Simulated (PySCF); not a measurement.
# RhCl6 (-2): ligand-field states

Wanted: ligand-field states for RhCl6 (-2).

Programs: PySCF 2.14.0, with routines of our own; each step states its level. All values are computed. Atoms count from 0.

## (1) The starting structure

7 atoms, charge -2, states of the metal's open shell are computed; geometry from: model start, shaken.

## (2) Geometry optimisation at PBE0-D3(BJ)/def2-SVP

Job settings and geometry (Å):

```
{"job": {"xc": "PBE0", "basis": "def2-SVP", "d3": "d3bj", "grid": 1, "maxiter": 45, "solvent": "water", "kind": "geom"}, "charge": -2, "metal": "Rh", "open_shell": "d5"}
Rh     0.000020     0.004480    -0.004110
Cl    -0.013360    -0.006820     2.295130
Cl     0.000900     0.020100    -2.317380
Cl     2.300690     0.007350     0.005350
Cl    -2.308420    -0.013960    -0.000440
Cl     0.010430     2.289840    -0.006860
Cl    -0.028520    -2.329340    -0.027630
```

Command:

```
$ OMP_NUM_THREADS=1 python lf_run.py task.json out
```

This one command runs all jobs of the session in turn.

The program printed:

```text
step   0  E = -2870.47286266  max force = 0.013819
step   1  E = -2870.47450123  max force = 0.003012
step   2  E = -2870.47424919  max force = 0.002657
step   3  E = -2870.47474792  max force = 0.000836
step   4  E = -2870.47477906  max force = 0.000382
step   5  E = -2870.47485460  max force = 0.001303
step   6  E = -2870.47105322  max force = 0.014306
step   7  E = -2870.47385958  max force = 0.007516
step   8  E = -2870.47475182  max force = 0.004073
step   9  E = -2870.47492853  max force = 0.002920
step  10  E = -2870.47503589  max force = 0.002241
step  11  E = -2870.47505282  max force = 0.000821
step  12  E = -2870.47508645  max force = 0.000423
step  13  E = -2870.47509294  max force = 0.000322
optimisation converged
```

Wall time 8.4 min (1 thread of Intel Xeon Platinum 8488C, shared host); peak memory 1.1 GiB.

The steps of the relaxation: (the energy doesn't fall at every step)

```
step  energy from step 0 (eV)  largest force component (eV/Å)
   0                   0.0000                          0.7106
   1                  -0.0446                          0.1549
   2                  -0.0377                          0.1366
   3                  -0.0513                          0.0430
   4                  -0.0521                          0.0196
   5                  -0.0542                          0.0670
   6                   0.0492                          0.7356
   7                  -0.0271                          0.3865
   8                  -0.0514                          0.2094
   9                  -0.0562                          0.1502
  10                  -0.0591                          0.1152
  11                  -0.0596                          0.0422
  12                  -0.0605                          0.0218
  13                  -0.0607                          0.0166
```

Distances of close pairs at the start and the end, largest changes first:

```
   bond  before (Å)  after (Å)  change (Å)
Rh0–Cl5       2.285      2.340      +0.054
Rh0–Cl1       2.299      2.339      +0.039
Rh0–Cl3       2.301      2.340      +0.039
Rh0–Cl4       2.309      2.340      +0.031
Rh0–Cl2       2.313      2.339      +0.025
Rh0–Cl6       2.334      2.339      +0.005
```

The end geometry:

```
Rh   -0.0056   -0.0045   -0.0080
Cl   -0.0875   -0.1523    2.3247
Cl    0.0753    0.1439   -2.3405
Cl    2.3331   -0.0515    0.0526
Cl   -2.3439    0.0447   -0.0710
Cl    0.0550    2.3283    0.1585
Cl   -0.0646   -2.3369   -0.1721
```

```
                         at the end point                value
  point group (found at 0.08 Å tolerance)                   Oh
rotational constants (GHz, main isotopes)  0.663, 0.662, 0.656
                                     ⟨S²⟩                0.757
```

## (3) Ligand-field states: state-averaged CASSCF in water

Job settings and geometry (Å):

```
{"job": {"kind": "lf", "basis": {"metal": "x2c-TZVPall", "ligand": "x2c-SVPall"}, "nevpt": true, "solvent": "water"}, "charge": -2, "metal": "Rh", "open_shell": "d5"}
Rh     0.000000     0.000000     0.000000
Cl    -0.000000     2.339216     0.000000
Cl     0.000000    -2.339216    -0.000000
Cl    -0.000000    -0.000000     2.339216
Cl     0.000000     0.000000    -2.339216
Cl     2.339216     0.000000    -0.000000
Cl    -2.339216    -0.000000     0.000000
```

Method: state-averaged CASSCF of the metal d shell, SC-NEVPT2 on the averaged canonical orbitals, state-interaction spin-orbit coupling.

The program printed:

```text
basis functions 171, electrons 149, active (5e, 5o)
stage 1: DIIS on the effective Fock matrix, level shift 0.30
cycle   1  E = -7542.0427317856  dE = -7.542e+03  max|g| = 2.027e+00
cycle   2  E = -7544.7988642263  dE = -2.756e+00  max|g| = 9.566e-01
cycle   3  E = -7545.8291675116  dE = -1.030e+00  max|g| = 3.439e-01
cycle   4  E = -7545.0566049261  dE =  7.726e-01  max|g| = 4.455e-01
cycle   5  E = -7544.9063753164  dE =  1.502e-01  max|g| = 5.571e-01
cycle   6  E = -7544.8999477591  dE =  6.428e-03  max|g| = 7.117e-01
cycle   7  E = -7545.2202301005  dE = -3.203e-01  max|g| = 7.007e-01
cycle   8  E = -7545.5553726646  dE = -3.351e-01  max|g| = 4.538e-01
cycle   9  E = -7545.6898016124  dE = -1.344e-01  max|g| = 4.024e-01
cycle  10  E = -7545.8773843328  dE = -1.876e-01  max|g| = 1.400e-01
cycle  11  E = -7545.9161377761  dE = -3.875e-02  max|g| = 4.391e-02
cycle  12  E = -7545.9165239258  dE = -3.861e-04  max|g| = 5.933e-02
cycle  13  E = -7545.9187501526  dE = -2.226e-03  max|g| = 4.706e-02
cycle  14  E = -7545.9211764715  dE = -2.426e-03  max|g| = 3.221e-02
cycle  15  E = -7545.9215788426  dE = -4.024e-04  max|g| = 3.323e-02
stage 2: quasi-Newton rotations from the point of smallest gradient
cycle  18  E = -7545.9228668119  dE = -1.690e-03  max|g| = 9.292e-03
cycle  19  E = -7545.9233029465  dE = -4.361e-04  max|g| = 5.057e-03
cycle  20  E = -7545.9234267412  dE = -1.238e-04  max|g| = 1.904e-03
cycle  21  E = -7545.9234291604  dE = -2.419e-06  max|g| = 4.530e-04
cycle  22  E = -7545.9234294182  dE = -2.578e-07  max|g| = 8.399e-05
cycle  23  E = -7545.9234294240  dE = -5.799e-09  max|g| = 1.730e-05
cycle  24  E = -7545.9234294243  dE = -3.220e-10  max|g| = 2.565e-06
converged average energy = -7545.9234294243

 mult deg   label        CASSCF/cm-1   NEVPT2/cm-1
   2   3   2T2g                0.0           0.0
   4   3   4T1g            10534.3       21894.8
   4   3   4T2g            15489.0       25205.5
   2   3   2T1g            17620.0       28286.0
   2   1   2A2g            19350.2       30440.6
   2   3   2T2g            20894.0       31696.5
   2   2   2Eg             22734.0       33128.5
   2   3   2T2g            26098.4       34379.6
   2   3   2T1g            26510.2       35871.1
   6   1   6A1g            16453.4       37523.7
   2   1   2A1g            30747.4       38660.9
   2   2   2Eg             35584.5       46538.0
   4   1   4A1g            30766.4       48951.8
   4   2   4Eg             32904.7       50151.2
   4   2   4Eg             36433.4       53634.4
   4   3   4T2g            36077.6       54016.5
   2   1   2A1g            38359.1       55154.3
   4   1   4A2g            42581.1       55492.6
   2   3   2T2g            42105.1       58696.4
   2   2   2Eg             43948.7       59196.4
   4   3   4T1g            44755.6       60622.1
   2   3   2T2g            45445.0       61111.1
   2   3   2T1g            45956.9       61336.2
   2   1   2A2g            47150.7       61705.6
   2   3   2T1g            47654.5       61869.1
   2   1   2A1g            48438.6       62142.3
   2   2   2Eg             50013.7       62727.3
   2   2   2Eg             56572.4       67188.1
   2   3   2T1g            53334.3       67476.3
   2   3   2T2g            56056.9       68609.8
   2   3   2T1g            65541.1       75436.0
   2   3   2T2g            68576.6       77812.3
   4   3   4T1g            62994.9       80995.5
   4   3   4T2g            68032.1       84062.5
   2   3   2T1g            70563.8       85402.7
   2   3   2T2g            75439.3       88379.2
   2   1   2A2g            71654.5       88391.4
   2   2   2Eg             75807.1       90356.0
   2   3   2T2g            78297.4       90436.0
   2   3   2T1g            82830.5       92947.4
   2   1   2A1g            83950.6       94756.0
   2   2   2Eg             95218.0      100669.2
   2   3   2T2g           106596.5      111543.5

spin-orbit levels / cm-1
      0.00  x2  2T2g 0.99
   2000.89  x4  2T2g 0.99
  22765.13  x4  4T1g 0.94 4T2g 0.04
  23011.71  x2  4T1g 0.98
  23363.33  x4  4T1g 0.97
  23668.94  x2  4T1g 0.98
  26387.40  x2  4T2g 0.98
  26499.18  x4  4T2g 0.94 4T1g 0.05
  26753.62  x4  4T2g 0.96
  26881.50  x2  4T2g 0.97
  29295.87  x4  2T1g 0.96
  30182.04  x2  2T1g 0.98
  31843.91  x2  2A2g 0.90 2T2g 0.07
  32930.62  x2  2T2g 0.90 2A2g 0.07
  33334.04  x4  2T2g 0.95
  34660.18  x4  2Eg 0.97
  35335.30  x4  2T2g 0.92 2T1g 0.05
  36541.77  x2  2T2g 0.98
  37378.83  x2  2T1g 0.97
  37402.77  x4  2T1g 0.93 2T2g 0.05
```

It took 27 s on 1 thread of Intel Xeon Platinum 8488C, shared host; peak memory 0.71 GiB.

Warnings kept with the result: an active orbital is not mainly the metal shell.

An active orbital is only 58 % metal, under the run's own bar for a metal shell, so levels, ζ, ground spin and magnetism of this run may not be those of the metal's shell and are not read here.

## (4) Ligand-field states: state-averaged CASSCF (basis x2c-TZVPall) in water

Job settings and geometry (Å):

```
{"job": {"kind": "lf", "basis": "x2c-TZVPall", "nevpt": true, "solvent": "water"}, "charge": -2, "metal": "Rh", "open_shell": "d5"}
Rh     0.000000     0.000000     0.000000
Cl    -0.000000     2.339216     0.000000
Cl     0.000000    -2.339216    -0.000000
Cl    -0.000000    -0.000000     2.339216
Cl     0.000000     0.000000    -2.339216
Cl     2.339216     0.000000    -0.000000
Cl    -2.339216    -0.000000     0.000000
```

Level: state-averaged CASSCF of the metal d shell, SC-NEVPT2 on the averaged canonical orbitals, state-interaction spin-orbit coupling.

The program printed:

```text
basis functions 285, electrons 149, active (5e, 5o)
stage 1: DIIS on the effective Fock matrix, level shift 0.30
cycle   1  E = -7541.8069467256  dE = -7.542e+03  max|g| = 1.982e+00
cycle   2  E = -7545.4380237526  dE = -3.631e+00  max|g| = 8.114e-01
cycle   3  E = -7546.8189017431  dE = -1.381e+00  max|g| = 5.029e-01
cycle   4  E = -7546.8588712748  dE = -3.997e-02  max|g| = 3.057e-01
cycle   5  E = -7546.9452766150  dE = -8.641e-02  max|g| = 1.028e-01
cycle   6  E = -7546.9543705555  dE = -9.094e-03  max|g| = 2.196e-02
cycle   7  E = -7546.9553747449  dE = -1.004e-03  max|g| = 1.404e-02
cycle   8  E = -7546.9556793350  dE = -3.046e-04  max|g| = 7.271e-03
cycle   9  E = -7546.9558053685  dE = -1.260e-04  max|g| = 2.676e-03
cycle  10  E = -7546.9558306424  dE = -2.527e-05  max|g| = 2.528e-03
cycle  11  E = -7546.9558448122  dE = -1.417e-05  max|g| = 2.062e-03
cycle  12  E = -7546.9558509780  dE = -6.166e-06  max|g| = 1.491e-03
cycle  13  E = -7546.9558531515  dE = -2.173e-06  max|g| = 1.565e-03
cycle  14  E = -7546.9558560893  dE = -2.938e-06  max|g| = 9.712e-04
cycle  15  E = -7546.9558556084  dE =  4.809e-07  max|g| = 1.226e-03
cycle  16  E = -7546.9558551060  dE =  5.025e-07  max|g| = 1.083e-03
cycle  17  E = -7546.9558546857  dE =  4.203e-07  max|g| = 1.339e-03
cycle  18  E = -7546.9558544074  dE =  2.783e-07  max|g| = 1.514e-03
cycle  19  E = -7546.9558537986  dE =  6.088e-07  max|g| = 1.627e-03
cycle  20  E = -7546.9558533235  dE =  4.750e-07  max|g| = 1.708e-03
cycle  21  E = -7546.9558525990  dE =  7.245e-07  max|g| = 1.824e-03
cycle  22  E = -7546.9558517799  dE =  8.191e-07  max|g| = 1.948e-03
cycle  23  E = -7546.9558509224  dE =  8.575e-07  max|g| = 2.069e-03
cycle  24  E = -7546.9558500181  dE =  9.043e-07  max|g| = 2.189e-03
cycle  25  E = -7546.9558484555  dE =  1.563e-06  max|g| = 2.375e-03
cycle  26  E = -7546.9558457492  dE =  2.706e-06  max|g| = 2.620e-03
stage 2: quasi-Newton rotations from the point of smallest gradient
cycle  29  E = -7546.9558572279  dE = -1.139e-06  max|g| = 3.206e-04
cycle  30  E = -7546.9558584017  dE = -1.174e-06  max|g| = 1.857e-04
cycle  31  E = -7546.9558584996  dE = -9.790e-08  max|g| = 7.874e-05
cycle  32  E = -7546.9558585072  dE = -7.663e-09  max|g| = 1.847e-05
cycle  33  E = -7546.9558585080  dE = -7.885e-10  max|g| = 4.134e-06
converged average energy = -7546.9558585080

 mult deg   label        CASSCF/cm-1   NEVPT2/cm-1
   2   3   2T2g                0.0           0.0
   4   3   4T1g            10172.8       21707.8
   4   3   4T2g            15098.7       24817.9
   2   3   2T1g            17306.4       28032.8
   2   1   2A2g            19124.3       30321.0
   2   3   2T2g            20634.5       31465.7
   2   2   2Eg             22519.9       32936.3
   2   3   2T2g            25831.7       33915.5
   2   3   2T1g            26244.7       35484.5
   6   1   6A1g            15889.8       37089.0
   2   1   2A1g            30483.1       38126.0
   2   2   2Eg             35346.0       46169.5
   4   1   4A1g            30329.2       48414.9
   4   2   4Eg             32355.4       49297.7
   4   2   4Eg             36056.1       53139.0
   4   3   4T2g            35739.6       53531.8
   4   1   4A2g            41893.2       54108.0
   2   1   2A1g            37965.5       54516.2
   2   3   2T2g            41717.0       58012.4
   2   2   2Eg             43593.2       58499.5
   4   3   4T1g            44525.9       60141.1
   2   3   2T2g            45173.5       60532.9
   2   3   2T1g            45567.5       60562.5
   2   1   2A2g            46740.1       60828.5
   2   3   2T1g            47242.3       60964.5
   2   1   2A1g            48071.6       61280.0
   2   2   2Eg             49740.5       61910.1
   2   2   2Eg             56131.2       65851.4
   2   3   2T1g            53167.4       66894.6
   2   3   2T2g            55751.3       67719.4
   2   3   2T1g            65124.7       73931.0
   2   3   2T2g            68197.5       76263.6
   4   3   4T1g            62686.3       79769.0
   4   3   4T2g            67695.5       82600.4
   2   3   2T1g            70287.0       84092.2
   2   3   2T2g            75232.7       87048.9
   2   1   2A2g            71476.8       87199.0
   2   3   2T2g            78082.4       88916.9
   2   2   2Eg             75648.4       89075.9
   2   3   2T1g            82699.7       91450.1
   2   1   2A1g            83762.9       93134.2
   2   2   2Eg             95218.9       99108.5
   2   3   2T2g           106721.9      109177.7

spin-orbit levels / cm-1
      0.00  x2  2T2g 0.99
   2020.01  x4  2T2g 0.99
  22574.41  x4  4T1g 0.93 4T2g 0.05
  22833.27  x2  4T1g 0.98
  23183.77  x4  4T1g 0.97
  23495.05  x2  4T1g 0.98
  26015.54  x2  4T2g 0.97
  26136.41  x4  4T2g 0.94 4T1g 0.05
  26387.11  x4  4T2g 0.96
  26515.76  x2  4T2g 0.97
  29049.99  x4  2T1g 0.96
  29944.42  x2  2T1g 0.98
  31719.91  x2  2A2g 0.88 2T2g 0.09
  32714.54  x2  2T2g 0.88 2A2g 0.09
  33116.84  x4  2T2g 0.95
  34481.17  x4  2Eg 0.97
  34884.60  x4  2T2g 0.92 2T1g 0.05
  36107.14  x2  2T2g 0.97
  37005.87  x2  2T1g 0.97
  37028.74  x4  2T1g 0.93 2T2g 0.05
```

Run time: 78 s. Hardware: 1 thread of Intel Xeon Platinum 8488C, shared host; peak memory 1.3 GiB.

Warnings kept with the result: an active orbital is not mainly the metal shell.

An active orbital is only 57 % metal, under the run's own bar for a metal shell, so levels, ζ, ground spin and magnetism of this run may not be those of the metal's shell and are not read here.

## (5) Ligand-field states: state-averaged CASSCF (avg hs) in water

Settings changed since step 4:

```diff
@@ -1,2 +1,2 @@
-{"job": {"kind": "lf", "basis": "x2c-TZVPall", "nevpt": true, "solvent": "water"}, "charge": -2, "metal": "Rh", "open_shell": "d5"}
+{"job": {"kind": "lf", "basis": {"metal": "x2c-TZVPall", "ligand": "x2c-SVPall"}, "nevpt": true, "solvent": "water", "avg": "hs"}, "charge": -2, "metal": "Rh", "open_shell": "d5"}
 Rh     0.000000     0.000000     0.000000
```

Method: state-averaged CASSCF of the metal d shell, SC-NEVPT2 on the averaged canonical orbitals, state-interaction spin-orbit coupling.

The program printed:

```text
basis functions 171, electrons 149, active (5e, 5o)
stage 1: DIIS on the effective Fock matrix, level shift 0.30
cycle   1  E = -7542.1520842238  dE = -7.542e+03  max|g| = 2.027e+00
cycle   2  E = -7545.0863155501  dE = -2.934e+00  max|g| = 9.326e-01
cycle   3  E = -7544.3196119815  dE =  7.667e-01  max|g| = 7.106e-01
cycle   4  E = -7545.6310209476  dE = -1.311e+00  max|g| = 2.179e-01
cycle   5  E = -7545.2195537508  dE =  4.115e-01  max|g| = 2.552e-01
cycle   6  E = -7544.9796421506  dE =  2.399e-01  max|g| = 3.934e-01
cycle   7  E = -7545.2970276471  dE = -3.174e-01  max|g| = 2.035e-01
cycle   8  E = -7545.1957074208  dE =  1.013e-01  max|g| = 2.925e-01
cycle   9  E = -7545.1848954563  dE =  1.081e-02  max|g| = 2.669e-01
cycle  10  E = -7545.1140931877  dE =  7.080e-02  max|g| = 3.382e-01
cycle  11  E = -7545.0824744084  dE =  3.162e-02  max|g| = 3.560e-01
cycle  12  E = -7545.0623103133  dE =  2.016e-02  max|g| = 3.654e-01
cycle  13  E = -7545.1095896253  dE = -4.728e-02  max|g| = 3.322e-01
cycle  14  E = -7545.0919805692  dE =  1.761e-02  max|g| = 3.662e-01
cycle  15  E = -7545.2813534117  dE = -1.894e-01  max|g| = 2.281e-01
stage 2: quasi-Newton rotations from the point of smallest gradient
cycle  17  E = -7545.4856652724  dE = -1.886e-01  max|g| = 2.049e-01
cycle  18  E = -7545.7146870372  dE = -2.290e-01  max|g| = 2.953e-01
cycle  20  E = -7545.9883098633  dE = -2.736e-01  max|g| = 1.792e-01
cycle  21  E = -7546.0449322584  dE = -5.662e-02  max|g| = 1.479e-01
cycle  24  E = -7546.0642318328  dE = -1.930e-02  max|g| = 6.915e-02
cycle  25  E = -7546.0694489430  dE = -5.217e-03  max|g| = 1.048e-02
cycle  26  E = -7546.0699334239  dE = -4.845e-04  max|g| = 8.677e-03
cycle  27  E = -7546.0702014427  dE = -2.680e-04  max|g| = 4.851e-03
cycle  28  E = -7546.0702598178  dE = -5.838e-05  max|g| = 2.246e-03
cycle  29  E = -7546.0702700225  dE = -1.020e-05  max|g| = 5.937e-04
cycle  30  E = -7546.0702709084  dE = -8.859e-07  max|g| = 1.689e-04
cycle  31  E = -7546.0702710457  dE = -1.373e-07  max|g| = 8.396e-05
cycle  32  E = -7546.0702710617  dE = -1.606e-08  max|g| = 2.362e-05
cycle  33  E = -7546.0702710626  dE = -8.849e-10  max|g| = 3.070e-06
converged average energy = -7546.0702710626

 mult deg   label        CASSCF/cm-1   NEVPT2/cm-1
   2   3   2T2g                0.0           0.0
   4   3   4T1g             4233.7       30760.8
   4   3   4T2g             9116.5       34390.1
   2   3   2T1g            11760.1       37372.5
   2   1   2A2g            14980.5       40446.0
   2   3   2T2g            16508.4       41643.3
   2   2   2Eg             18692.4       43447.6
   2   3   2T2g            20987.4       43626.5
   2   3   2T1g            22187.9       46553.2
   2   1   2A1g            26288.5       49715.2
   6   1   6A1g             7558.3       50623.2
   2   2   2Eg             31770.9       60738.4
   4   1   4A1g            22870.1       61968.3
   4   2   4Eg             24922.0       62905.7
   2   1   2A1g            31144.0       67910.4
   4   1   4A2g            34179.6       68467.0
   4   2   4Eg             30861.7       68646.7
   4   3   4T2g            30531.6       68759.5
   2   3   2T2g            36910.8       73311.1
   2   2   2Eg             39132.1       73659.9
   2   3   2T2g            40641.1       75773.3
   2   3   2T1g            41502.1       76220.3
   4   3   4T1g            41355.6       76362.6
   2   1   2A2g            42146.7       76365.0
   2   3   2T1g            42266.0       76521.1
   2   1   2A1g            43478.3       76591.7
   2   2   2Eg             46529.3       76795.4
   2   2   2Eg             52462.2       80715.3
   2   3   2T1g            50589.4       83011.3
   2   3   2T2g            52856.1       84160.8
   2   3   2T1g            61562.8       90017.4
   2   3   2T2g            65575.4       92533.5
   4   3   4T1g            61816.4       95335.1
   4   3   4T2g            66754.0       98051.7
   2   3   2T1g            69653.6       99759.0
   2   3   2T2g            75792.0      102845.7
   2   1   2A2g            72398.7      103097.6
   2   3   2T2g            78513.7      103754.0
   2   2   2Eg             76874.4      104913.6
   2   3   2T1g            84254.6      107073.9
   2   3   2T2g           116936.7      107145.9
   2   1   2A1g            84794.3      108769.3
   2   2   2Eg             99214.0      114128.3

spin-orbit levels / cm-1
      0.00  x2  2T2g 1.00
   2227.88  x4  2T2g 1.00
  31723.99  x4  4T1g 0.94 4T2g 0.04
  31971.00  x2  4T1g 0.98
  32358.71  x4  4T1g 0.97
  32696.43  x2  4T1g 0.98
  35679.32  x2  4T2g 0.97
  35807.91  x4  4T2g 0.94 4T1g 0.04
  36063.97  x4  4T2g 0.96
  36208.27  x2  4T2g 0.97
  38504.27  x4  2T1g 0.96
  39440.43  x2  2T1g 0.98
  41936.17  x2  2A2g 0.85 2T2g 0.12
  42948.11  x2  2T2g 0.85 2A2g 0.12
  43475.52  x4  2T2g 0.94 2T2g 0.03
  44682.35  x4  2T2g 0.94
  45097.85  x4  2Eg 0.98
  46084.52  x2  2T2g 0.98
  48145.72  x4  2T1g 0.97
  48225.99  x2  2T1g 0.97
```

Run time: 29 s. Hardware: 1 thread of Intel Xeon Platinum 8488C, shared host; peak memory 0.72 GiB.

Warnings kept with the result: an active orbital is not mainly the metal shell.

An active orbital is only 56 % metal, under the run's own bar for a metal shell, so levels, ζ, ground spin and magnetism of this run may not be those of the metal's shell and are not read here.

## (6) Summary of results

| quantity | value |
| --- | --- |
| rotational constants (main isotopes) | 0.66, 0.66, 0.66 GHz |

Over 13 steps the energy fell by 0.061 eV; of the close pairs, Rh0–Cl5 changed most, 2.285 to 2.340 Å. Steps 3, 4, 5 are set aside: its active space failed the test for the metal's shell.
